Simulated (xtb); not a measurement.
# GFN2-xTB run of CH10NPSi2 (SMILES CN[SiH2][SiH2]P)

What is the vertical ionisation energy of CH10NPSi2 at GFN2-xTB? 

The calculation is run with xtb 6.7.1.

20 further runs of the same task are left out: 20 set aside as unsound or not needed.

### 1 The molecule

The species is CH10NPSi2 (15 atoms), meant as a singlet with charge 0. As SMILES, `CN[SiH2][SiH2]P`. Geometry: relaxed at GFN2-xTB. This is one conformer, not always the lowest.

Bond lengths: C1–N2 1.444 Å, N2–Si3 1.725 Å, Si3–Si4 2.340 Å, Si4–P5 2.251 Å, C1–H6 1.097 Å, C1–H7 1.088 Å, C1–H8 1.091 Å, N2–H9 1.009 Å, Si3–H10 1.467 Å, Si3–H11 1.468 Å, Si4–H12 1.470 Å, Si4–H13 1.473 Å, P5–H14 1.384 Å, P5–H15 1.383 Å. Some angles: C1–N2–Si3 122.4°, N2–Si3–Si4 115.0°, Si3–Si4–P5 114.9°, C1–N2–H9 111.3°, Si3–N2–H9 117.9°, N2–C1–H6 112.8°, N2–C1–H7 108.8°, N2–C1–H8 110.1°, N2–Si3–H10 102.2°, N2–Si3–H11 104.6°.

### 2 Energy and gradient at GFN2-xTB

Contents of xcontrol:

```
$chrg 0
$spin 0
$end
```

Contents of in.coord:

```
$coord angs
    -1.3874300     1.0820700     1.2749500  C
     0.0305000     1.2059900     1.0318600  N
     1.0649300    -0.1659600     0.8788600  Si
     0.5007600    -1.6430600    -0.8463200  Si
     0.0899200    -0.6689800    -2.8331300  P
    -1.9575800     0.8588400     0.3646300  H
    -1.5515100     0.2734600     1.9844100  H
    -1.7765300     2.0061400     1.7060800  H
     0.2359800     2.0172500     0.4677300  H
     2.3819300     0.4559100     0.7054700  H
     0.9803400    -0.8403000     2.1803600  H
     1.5445900    -2.6310200    -1.1563100  H
    -0.7293100    -2.4189300    -0.6097500  H
    -0.6664400     0.3689500    -2.3173000  H
     1.2398500     0.0996200    -2.8315500  H
$end
```

Started as:

```sh
$ xtb in.coord --json --input xcontrol --grad --gfn2 -P 1 > xtb.out
```

Standard output:

```text
* xtb version 6.7.1
[...]
          :  # basis functions                  48          :
[...]
          :  # electrons                        32          :
[...]
          :  Hamiltonian                  GFN2-xTB          :
[...]
          :  net charge                          0          :
          :  unpaired electrons                  0          :
[...]
   *** convergence criteria satisfied after 14 iterations ***
[...]
         ::                     SUMMARY                     ::
         :::::::::::::::::::::::::::::::::::::::::::::::::::::
         :: total energy             -16.136806296793 Eh    ::
         :: gradient norm              0.000681835739 Eh/a0 ::
         :: HOMO-LUMO gap              3.838728702392 eV    ::
         ::.................................................::
         :: SCC energy               -16.300845508593 Eh    ::
         :: -> isotropic ES            0.032365023888 Eh    ::
         :: -> anisotropic ES          0.000938732437 Eh    ::
         :: -> anisotropic XC          0.007709832676 Eh    ::
         :: -> dispersion             -0.011202859178 Eh    ::
         :: repulsion energy           0.164039211800 Eh    ::
         :: add. restraining           0.000000000000 Eh    ::
         :: total charge              -0.000000000000 e     ::
         :::::::::::::::::::::::::::::::::::::::::::::::::::::
[...]
        16        2.0000           -0.3571854              -9.7195 (HOMO)
        17                         -0.2161147              -5.8808 (LUMO)
[...]
     #   Z          covCN         q      C6AA      α(0)
     1   6 C        3.716    -0.023    21.102     6.562
     2   7 N        2.588    -0.334    28.609     7.944
     3  14 Si       3.624     0.413    99.969    19.185
     4  14 Si       3.692     0.390    99.961    19.151
     5  15 P        2.882    -0.316   175.229    23.787
     6   1 H        0.924     0.016     2.799     2.616
     7   1 H        0.925     0.035     2.514     2.480
     8   1 H        0.924     0.039     2.462     2.454
     9   1 H        0.861     0.143     1.446     1.884
    10   1 H        0.917    -0.101     5.610     3.705
    11   1 H        0.917    -0.096     5.428     3.644
    12   1 H        0.916    -0.100     5.570     3.691
    13   1 H        0.915    -0.093     5.319     3.607
    14   1 H        0.977     0.011     2.873     2.649
[...]
molecular dipole:
                 x           y           z       tot (Debye)
 q only:        0.184      -0.012       1.105
   full:       -0.001       0.390       0.741       2.129
molecular quadrupole (traceless):
[...]
          | TOTAL ENERGY              -16.136806296793 Eh   |
          | GRADIENT NORM               0.000681835739 Eh/α |
          | HOMO-LUMO GAP               3.838728702392 eV   |
           -------------------------------------------------
[...]
```

Standard error:

```text
normal termination of xtb
```

Wall time 0.047 s (1 thread of Intel Xeon Platinum 8488C (Sapphire Rapids), shared host).

### 3 The doublet cation, same level

Contents of .CHRG:

```
1
```

Contents of .UHF:

```
1
```

Contents of coord:

```
$coord
     -2.621862717090      2.044815947674      2.409306322592  c
      0.057636646801      2.278990809037      1.949932798956  n
      2.012426041898     -0.313618947643      1.660804701889  si
      0.946299254168     -3.104933406328     -1.599313013793  si
      0.169924173126     -1.264188982852     -5.353839775461  p
     -3.699290067045      1.622972384874      0.689050836822  h
     -2.931928979618      0.516764506040      3.749991418969  h
     -3.357155152181      3.791055167657      3.224023946702  h
      0.445937570889      3.812050024901      0.883881600271  h
      4.501195348030      0.861545037478      1.333145089140  h
      1.852574109016     -1.587936862523      4.120283253089  h
      2.918852074836     -4.971907228413     -2.185109215166  h
     -1.378196159951     -4.571115214641     -1.152260504491  h
     -1.259389078496      0.697214453681     -4.379062348595  h
      2.342976935617      0.188254516535     -5.350854008184  h
$end
```

Started as:

```sh
$ xtb coord --grad --gfn 2 --json --parallel 1 > run.log 2> xtb.err
```

Standard output (excerpt; [...] marks lines left out):

```text
* xtb version 6.7.1
[...]
          :  # basis functions                  48          :
[...]
          :  # electrons                        31          :
[...]
          :  Hamiltonian                  GFN2-xTB          :
[...]
          :  net charge                          1          :
          :  unpaired electrons                  1          :
[...]
   *** convergence criteria satisfied after 15 iterations ***
[...]
         ::                     SUMMARY                     ::
         :::::::::::::::::::::::::::::::::::::::::::::::::::::
         :: total energy             -15.690870784102 Eh    ::
         :: gradient norm              0.048759818287 Eh/a0 ::
         :: HOMO-LUMO gap              3.734631354543 eV    ::
         ::.................................................::
         :: SCC energy               -15.854909995897 Eh    ::
         :: -> isotropic ES            0.108851290180 Eh    ::
         :: -> anisotropic ES         -0.004973904529 Eh    ::
         :: -> anisotropic XC          0.009051095836 Eh    ::
         :: -> dispersion             -0.009707044118 Eh    ::
         :: repulsion energy           0.164039211795 Eh    ::
         :: add. restraining           0.000000000000 Eh    ::
         :: total charge               1.000000000000 e     ::
         :::::::::::::::::::::::::::::::::::::::::::::::::::::
[...]
        16        1.0000           -0.5342994             -14.5390 (HOMO)
        17                         -0.3970542             -10.8044 (LUMO)
[...]
molecular dipole:
                 x           y           z       tot (Debye)
 q only:        0.668      -0.630      -0.266
   full:        0.660      -0.441      -0.422       2.286
molecular quadrupole (traceless):
[...]
          | TOTAL ENERGY              -15.690870784102 Eh   |
          | GRADIENT NORM               0.048759818287 Eh/α |
          | HOMO-LUMO GAP               3.734631354543 eV   |
           -------------------------------------------------
[...]
```

Standard error:

```text
normal termination of xtb
```

Run time: 0.047 s. Hardware: 1 thread of Intel Xeon Platinum 8488C (Sapphire Rapids), shared host.

### 4 Outcome

At GFN2-xTB:

```
                                          quantity          value
                   singlet CH10NPSi2: total energy   -16.13681 Eh
                  singlet CH10NPSi2: dipole moment         2.13 D
                    singlet CH10NPSi2: HOMO energy       -9.72 eV
                    singlet CH10NPSi2: LUMO energy       -5.88 eV
                  singlet CH10NPSi2: HOMO–LUMO gap        3.84 eV
              singlet CH10NPSi2: dispersion energy  -29.41 kJ/mol
       singlet CH10NPSi2: largest force on an atom     0.024 eV/Å
 singlet CH10NPSi2: mean polarisability (D4 model)    106.0 bohr³
                      doublet cation: total energy   -15.69087 Eh
       doublet cation: HOMO energy (partly filled)      -14.54 eV
                       doublet cation: LUMO energy      -10.80 eV
                 doublet cation: dispersion energy  -25.49 kJ/mol
          doublet cation: largest force on an atom     1.585 eV/Å
    doublet cation: mean polarisability (D4 model)    100.1 bohr³
vertical ionisation energy (to the doublet cation)      12.135 eV
```

The vertical ionisation energy comes to 12.13 eV (1171 kJ/mol). xTB total energies overstate such differences by several eV unless an empirical shift is taken off; none is applied here. Mulliken charges (singlet CH10NPSi2) run from -0.33 on N2 to +0.41 on Si3. Mulliken charges (doublet cation) run from -0.27 on N2 to +0.47 on Si3.
